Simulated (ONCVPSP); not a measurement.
# Pseudopotential generation for phosphorus: ONCV, PBE

Task: generate the file, and judge it by its errors in other configurations, its logarithmic derivatives, its ghosts and its cutoff.

The numbers are computed with ONCVPSP 4.0.1 (PBE, scalar-relativistic, spin-unpolarised reference atom).

**1. Settings**

The settings as typed:

```json
{
 "element": "phosphorus (P, Z = 15)",
 "type": "optimised norm-conserving Vanderbilt (ONCV)",
 "frozen core": "[Ne]",
 "valence charge": "5",
 "reference configuration": "3s2 3p3",
 "partial waves": "3s: rc 1.65 bohr, ncon 3, nbas 7, qcut 3.7 1/bohr, 2 projectors, debl 2.3 Ha; 3p: rc 1.25 bohr, ncon 4, nbas 7, qcut 7 1/bohr, local; d scattering state at 0.06 Ha: rc 1.55 bohr, ncon 4, nbas 7, qcut 5.3 1/bohr, 3 projectors, debl 0.6 Ha",
 "local potential": "the p channel",
 "core correction": "Teter function, fcfact 1.75, rcfact 1.4"
}
```

The outer shells as boxes (Hund's rule for the drawing; the calculation is spin-unpolarised):

```
[Ne] core
3s [↑↓]
3p [↑ ][↑ ][↑ ]
```

An earlier all-electron run gives the scale for the radii.

All-electron outer shells of the reference configuration (PBE, scalar-relativistic, ld1.x):

```csv
shell,level (eV),outermost node (bohr),outermost maximum (bohr)
2s,-173.99,0.14,0.42
2p,-124.49,–,0.36
3s,-13.97,0.65,1.58
3p,-5.51,0.64,1.83
```

**2. Generating the potential**

P.dat

```
# ATOM AND REFERENCE CONFIGURATION
# atsym  z   nc   nv     iexc    psfile
  P 15.00    3    2        4      upf
#
#   n    l    f
    1    0    2.00
    2    0    2.00
    2    1    6.00
    3    0    2.00
    3    1    3.00
#
# PSEUDOPOTENTIAL AND OPTIMIZATION
# lmax
    2
#
#   l,   rc,      ep,       ncon, nbas, qcut
    0    1.65    0.00    3    7    3.70
    1    1.25    0.00    4    7    7.00
    2    1.55    0.06    4    7    5.30
#
# LOCAL POTENTIAL
# lloc, lpopt,  rc(5),   dvloc0
    1    5    1.25    0.00
#
# VANDERBILT-KLEINMAN-BYLANDER PROJECTORs
# l, nproj, debl
    0    2    2.30
    1    0    0.40
    2    3    0.60
#
# MODEL CORE CHARGE
# icmod, fcfact, rcfact
    3    1.75    1.40
#
# LOG DERIVATIVE ANALYSIS
# epsh1, epsh2, depsh
   -2.00    5.00    0.02
#
# OUTPUT GRID
# rlmax, drl
    6.00    0.01
#
# TEST CONFIGURATIONS
# ncnf
    4
# nvcnf
#   n    l    f
    2
    3    0    2.00
    3    1    2.00
#
    2
    3    0    2.00
    3    1    1.00
#
    2
    3    0    2.00
    3    1    0.00
#
    2
    3    0    0.00
    3    1    5.00
#
```

On the command line:

```bash
oncvpsp.x < P.dat > P.out
```

What the program wrote to P.out (without the consistency checks and plot data):

```text
ONCVPSP  (Optimized Norm-Conservinng Vanderbilt PSeudopotential)
scalar-relativistic version 4.0.1

#   n    l    f        energy (Ha)
    1    0    2.00    -7.6591891E+01
    2    0    2.00    -6.3940627E+00
    2    1    6.00    -4.5750485E+00
    3    0    2.00    -5.1336413E-01
    3    1    3.00    -2.0237180E-01

Reference configufation results
  iterations    26
  all-electron total energy (Ha)   -3.41902143D+02

Begin loop to  construct optimized pseudo wave functions
and semi-local pseudopoentials for all angular momenta

   Wellstate for l =  0  n =  5
     eigenvalue =   1.7866
     asymptotic potential =   2.2866
     half-point radius =  3.9431

Calculating optimized projector #   1

 for l=   0

    Fraction of norm inside rc  0.417506
    Optimizing pswf for qcut=   3.71 a_B^-1,  ecut=   6.88 Ha
    Residual kinetic energy error=  3.16D-03 Ha

    Energy error per electron        Cutoff
         Ha          eV             Ha
         0.01000     0.27211        5.25
         0.00100     0.02721       14.86
         0.00010     0.00272       50.11
         0.00001     0.00027       97.39

Calculating optimized projector #   2

 for l=   0

    Fraction of norm inside rc  0.098917
    Optimizing pswf for qcut=   3.71 a_B^-1,  ecut=   6.88 Ha
    Residual kinetic energy error=  1.11D-02 Ha

    Energy error per electron        Cutoff
         Ha          eV             Ha
         0.01000     0.27211        6.95
         0.00100     0.02721       16.16
         0.00010     0.00272       39.25
         0.00001     0.00027       59.25

Calculating optimized projector #   1

 for l=   1

    Fraction of norm inside rc  0.101087
    Optimizing pswf for qcut=   6.99 a_B^-1,  ecut=  24.41 Ha
    Residual kinetic energy error=  1.64D-03 Ha

    Energy error per electron        Cutoff
         Ha          eV             Ha
         0.01000     0.27211        4.04
         0.00100     0.02721       37.07
         0.00010     0.00272       89.09
         0.00001     0.00027      121.76

   Wellstate for l =  2  n =  3
     eigenvalue =   0.0600
     asymptotic potential =   0.5600
     half-point radius = 23.2696

   Wellstate for l =  2  n =  4
     eigenvalue =   0.6600
     asymptotic potential =   1.1600
     half-point radius =  5.7379

   Wellstate for l =  2  n =  5
     eigenvalue =   1.2600
     asymptotic potential =   1.7600
     half-point radius =  5.7678

Calculating optimized projector #   1

 for l=   2

    Fraction of norm inside rc  0.007111
    Optimizing pswf for qcut=   5.31 a_B^-1,  ecut=  14.10 Ha
    Residual kinetic energy error=  1.17D-04 Ha

    Energy error per electron        Cutoff
         Ha          eV             Ha
         0.01000     0.27211        2.09
         0.00100     0.02721        7.82
         0.00010     0.00272       14.60
         0.00001     0.00027       56.30

Calculating optimized projector #   2

 for l=   2

    Fraction of norm inside rc  0.132966
    Optimizing pswf for qcut=   5.31 a_B^-1,  ecut=  14.10 Ha
    Residual kinetic energy error=  3.77D-03 Ha

    Energy error per electron        Cutoff
         Ha          eV             Ha
         0.01000     0.27211       11.38
         0.00100     0.02721       17.48
         0.00010     0.00272       55.24
         0.00001     0.00027       95.95

Calculating optimized projector #   3

 for l=   2

    Fraction of norm inside rc  0.125953
    Optimizing pswf for qcut=   5.31 a_B^-1,  ecut=  14.10 Ha
    Residual kinetic energy error=  7.54D-03 Ha

    Energy error per electron        Cutoff
         Ha          eV             Ha
         0.01000     0.27211       13.29
         0.00100     0.02721       19.65
         0.00010     0.00272       86.16
         0.00001     0.00027      101.03

Construct Vanderbilt / Kleinmman-Bylander projectors

B matrix Hermiticity error, ll=   0
   1   2   -1.1354E-04

  Orthonormal projector coefficients  5.7717E+00  4.2348E+00

B matrix Hermiticity error, ll=   2
   1   2    2.1607E-06
   1   3   -4.8665E-06
   2   3    1.2303E-05

  Orthonormal projector coefficients -5.9291E+01 -5.2601E+00 -3.1813E+00

Model core correction analysis
  based on d2Exc/dn_idn_j

d2excae - all-electron derivatives

   -3.600912D-02   -2.855045D-02
   -2.855124D-02   -2.687748D-02

d2excps - pseudofunction derivatives with no core correction

   -3.835956D-02   -2.982145D-02
   -2.982360D-02   -2.758608D-02

rms 2nd derivative error    1.521596E-03

rmatch, rhocmatch    1.0534    1.1014

Teter function model core charge with specified parameters

d2excps - pseudofunction derivatives with core correction

   -3.571325D-02   -2.847639D-02
   -2.847773D-02   -2.683133D-02

rms 2nd derivative error    1.585562E-04

Pseudoatom total energy   -6.434899

Diagnostic tests using Vanderbilt-Kleinman-Bylander pseudopotentials
  1 or more projectors used as specified by nproj input data

   l    rcore       rmatch      e in        delta e   norm test  slope test

   0   1.6596935   1.7100854  -0.5133641   0.0000731   1.0000659   1.0008762
   0   1.6596935   1.7100854   1.7866359   0.0000051   1.0002348   1.0002348

   1   1.2529184   1.2909597  -0.2023718   0.0000062   1.0000181   1.0000171

   2   1.5539967   1.6011794   0.0600000   0.0000088   1.0000488   1.0000488
   2   1.5539967   1.6011794   0.6600000   0.0000115   1.0000670   1.0000670
   2   1.5539967   1.6011794   1.2600000   0.0000113   1.0000943   1.0000943

 Testing for bound ghosts
   n   l    E NL Schr. Eq   E Basis Diag.   E Cutoff

   1   0       -0.513291       -0.508776     67.83

       2                       -0.110972    141.55  WARNING - GHOST(-)

 Testing for highly-localized positive-energy ghosts
       l    <radius>/rc     E Basis Diag.   E Cutoff

       0        0.966214        6.384919     67.83  WARNING - GHOST(+)

       2        0.926445       37.794594    141.55  WARNING - GHOST(+)

Test configuration 0

   n   l     f        eae           eps        diff
   1   0  2.0000  -76.59189075
   2   0  2.0000   -6.39406272
   2   1  6.0000   -4.57504848
   3   0  2.0000   -0.51336413   -0.51329103    7.31D-05
   3   1  3.0000   -0.20237180   -0.20236555    6.25D-06

    Total energies and differences
      AE_ref= -3.41902143D+02  AE_tst= -3.41902143D+02  dif=  0.00D+00
      PS_ref= -6.43489862D+00  PS_tst= -6.43489862D+00  dif= -3.55D-15
      PSP excitation error=  3.55D-15

Test configuration 1

   n   l     f        eae           eps        diff
   1   0  2.0000  -76.99054902
   2   0  2.0000   -6.78485345
   2   1  6.0000   -4.96658816
   3   0  2.0000   -0.85579034   -0.85553266    2.58D-04
   3   1  2.0000   -0.52239719   -0.52222057    1.77D-04

    Total energies and differences
      AE_ref= -3.41902143D+02  AE_tst= -3.41544589D+02  dif=  3.58D-01
      PS_ref= -6.43489862D+00  PS_tst= -6.07740372D+00  dif=  3.57D-01
      PSP excitation error=  5.88D-05

Test configuration 2

   n   l     f        eae           eps        diff
   1   0  2.0000  -77.48150135
   2   0  2.0000   -7.25895834
   2   1  6.0000   -5.44219278
   3   0  2.0000   -1.24787342   -1.24747304    4.00D-04
   3   1  1.0000   -0.89209700   -0.89171341    3.84D-04

    Total energies and differences
      AE_ref= -3.41902143D+02  AE_tst= -3.40840950D+02  dif=  1.06D+00
      PS_ref= -6.43489862D+00  PS_tst= -5.37401526D+00  dif=  1.06D+00
      PSP excitation error=  3.10D-04

Test configuration 3

   n   l     f        eae           eps        diff
   1   0  2.0000  -78.05541584
   2   0  2.0000   -7.80532563
   2   1  6.0000   -5.99094681
   3   0  2.0000   -1.67625132   -1.67601381    2.38D-04

    Total energies and differences
      AE_ref= -3.41902143D+02  AE_tst= -3.39748055D+02  dif=  2.15D+00
      PS_ref= -6.43489862D+00  PS_tst= -4.28143660D+00  dif=  2.15D+00
      PSP excitation error=  6.25D-04

Test configuration 4

   n   l     f        eae           eps        diff
   1   0  2.0000  -76.70440325
   2   0  2.0000   -6.50373138
   2   1  6.0000   -4.68380435
   3   1  5.0000   -0.24225487   -0.24216837    8.65D-05

    Total energies and differences
      AE_ref= -3.41902143D+02  AE_tst= -3.41270039D+02  dif=  6.32D-01
      PS_ref= -6.43489862D+00  PS_tst= -5.80230911D+00  dif=  6.33D-01
      PSP excitation error= -4.86D-04
```

It took 2.7 s on 1 thread of Intel Xeon Platinum 8488C, shared host.

All-electron and pseudo partial waves u(r) = r·R(r), from the program's wave files:

| r (bohr) | 3s AE | 3s PS |
| --- | --- | --- |
| 0.082 | 0.1630 | 0.0327 |
| 0.165 | -0.0856 | 0.0661 |
| 0.248 | -0.2906 | 0.1005 |
| 0.330 | -0.3720 | 0.1364 |
| 0.413 | -0.3496 | 0.1760 |
| 0.495 | -0.2597 | 0.2193 |
| 0.578 | -0.1313 | 0.2676 |
| 0.660 | 0.0100 | 0.3190 |
| 0.742 | 0.1509 | 0.3728 |
| 0.825 | 0.2841 | 0.4279 |
| 0.908 | 0.4028 | 0.4824 |
| 0.990 | 0.5033 | 0.5347 |
| 1.072 | 0.5872 | 0.5855 |
| 1.155 | 0.6557 | 0.6351 |
| 1.238 | 0.7088 | 0.6820 |
| 1.320 | 0.7472 | 0.7237 |
| 1.402 | 0.7731 | 0.7579 |
| 1.485 | 0.7880 | 0.7814 |
| 1.568 | 0.7931 | 0.7918 |
| 1.650 | 0.7900 | 0.7899 |
| 1.733 | 0.7800 | 0.7799 |
| 1.815 | 0.7646 | 0.7646 |
| 1.898 | 0.7446 | 0.7446 |
| 1.980 | 0.7214 | 0.7214 |
| 2.062 | 0.6956 | 0.6956 |
| 2.145 | 0.6677 | 0.6677 |

Densities times 4π (e/bohr³); a dash where the program caps the true core:

| r (bohr) | pseudo valence | true core | model core |
| --- | --- | --- | --- |
| 0.082 | 0.3368 | – | 1.909 |
| 0.248 | 0.4551 | – | 1.762 |
| 0.413 | 0.6074 | – | 1.501 |
| 0.578 | 0.7842 | – | 1.177 |
| 0.742 | 0.9243 | – | 0.8477 |
| 0.908 | 1.007 | 3.125 | 0.5534 |
| 1.072 | 1.1 | 0.9639 | 0.328 |
| 1.238 | 1.177 | 0.2949 | 0.1719 |
| 1.402 | 1.157 | 0.09252 | 0.07941 |
| 1.568 | 1.036 | 0.02881 | 0.03065 |
| 1.733 | 0.8634 | 0.009097 | 0.009463 |
| 1.898 | 0.6922 | 0.002899 | 0.002049 |
| 2.062 | 0.5422 | 0.0009368 | 0.0002104 |

**3. Transferability, from the output's test configurations**

Energies count from the reference configuration 3s2 3p3; the error is all-electron less pseudo.

| valence configuration | charge | ΔE all-electron (eV) | error AE − PS (meV) |
| --- | --- | --- | --- |
| 3s2 3p2 | +1 | 9.730 | +1.6 |
| 3s2 3p1 | +2 | 28.877 | +8.4 |
| 3s2 3p0 | +3 | 58.616 | +17 |
| 3s0 3p5 | 0 | 17.200 | -13 |

**4. Scattering by logarithmic derivatives**

Taken from the files of the generation run. The phase is arctan(r·R′/R) of the radial function R, unwrapped, with energies in Ha. A pole is an energy at which the radial function vanishes at the test radius. The pseudo phase is shifted by a multiple of π to meet the all-electron one at the reference energy. Levels narrower than the energy grid can be missing from the poles. The last column is the largest difference on the grid between −0.5 and +0.5 Ha.

```tsv
channel	radius (bohr)	reference (Ha)	poles AE	poles PS	window around the reference with phases within 0.05 rad (Ha)	largest difference near zero (rad)
s	1.68	-0.51	1.73	1.73	below 4.1	0.000
p	1.27	-0.20	none	3.89	below 0.9	0.017
d	1.57	0.06	2.81	-0.15, 2.81	above -0.1	3.142
```

Phases (rad) along the scan:

| E (Ha) | d AE | d PS | p AE | p PS |
| --- | --- | --- | --- | --- |
| -1.98 | 1.134 | 4.276 | 0.993 | 0.948 |
| -1.62 | 1.077 | 4.219 | 0.903 | 0.867 |
| -1.26 | 0.999 | 4.140 | 0.785 | 0.758 |
| -0.90 | 0.883 | 4.024 | 0.626 | 0.610 |
| -0.54 | 0.699 | 3.841 | 0.409 | 0.405 |
| -0.18 | 0.392 | 3.534 | 0.129 | 0.129 |
| 0.18 | -0.084 | -0.084 | -0.194 | -0.202 |
| 0.54 | -0.599 | -0.599 | -0.501 | -0.529 |
| 0.90 | -0.963 | -0.963 | -0.750 | -0.799 |
| 1.26 | -1.183 | -1.183 | -0.936 | -0.999 |
| 1.62 | -1.323 | -1.323 | -1.072 | -1.145 |
| 1.98 | -1.420 | -1.420 | -1.173 | -1.254 |
| 2.34 | -1.493 | -1.493 | -1.250 | -1.338 |
| 2.70 | -1.554 | -1.554 | -1.311 | -1.406 |
| 3.06 | -1.609 | -1.609 | -1.360 | -1.463 |
| 3.42 | -1.663 | -1.663 | -1.401 | -1.512 |
| 3.78 | -1.723 | -1.722 | -1.435 | -1.557 |
| 4.14 | -1.796 | -1.794 | -1.465 | -1.600 |
| 4.50 | -1.896 | -1.892 | -1.492 | -1.643 |
| 4.86 | -2.057 | -2.045 | -1.516 | -1.688 |

**5. Plane-wave cutoff and ghosts**

From the same output: the cutoffs (Ha) at which the residual kinetic energy of the hardest occupied pseudo-wave falls to 1 and 0.1 mHa per electron are 37 Ha and 89 Ha.

The program's own ghost test: GHOST(-) flagged for d at -3.0 eV; GHOST(+) flagged for s at 173.7 eV, d at 1028.4 eV.

Cutoff (Ha) at which the first wave of each channel reaches a given error (Ha per electron):

| error | s | p | d |
| --- | --- | --- | --- |
| 1.0e-02 | 5.2 | 4.0 | 2.1 |
| 3.2e-03 | 7.0 | 20.1 | 4.6 |
| 1.0e-03 | 14.9 | 37.1 | 7.8 |
| 3.2e-04 | 41.8 | 78.1 | 11.1 |
| 1.0e-04 | 50.1 | 89.1 | 14.6 |
| 3.2e-05 | 70.2 | 97.2 | 28.7 |
| 1.0e-05 | 97.4 | 121.8 | 56.3 |

**6. What came out**

```
                                                quantity                      value
  cutoffs for 1 and 0.1 mHa per electron, occupied waves            37 Ha and 89 Ha
                                            bound ghosts              d at -3.02 eV
                                          GHOST(+) flags  s at 174 eV, d at 1028 eV
                            largest test error (AE − PS)       +17 meV, for 3s2 3p0
largest phase difference near zero energy, channels read                  3.142 rad
 rms error of d²Exc/dn², without and with the model core          1.52 and 0.16 mHa
```

What this shows: A bound ghost (d) makes it unfit for use: electrons can fall into a state that the atom doesn't have. By total energies transferability is good: the largest error is 17 meV on 58.6 eV, for 3s2 3p0. Atomic tests can pass in spite of a ghost, since they solve only for the levels asked. The potential is hard: the looser tolerance needs 37 Ha. At the looser tolerance the 3p wave is the slowest; 3s needs 15 Ha. Of the channels read, d scatters worst near zero energy, by up to 3.14 rad. A step near π is an extra or missing state, not a misfit of shape. The pseudo curves have a pole with no partner nearby in the atom's: d at -0.15 Ha. The program also flags highly localised states, GHOST(+) (s, d). These are tests on the free atom; a crystal test is still owed.
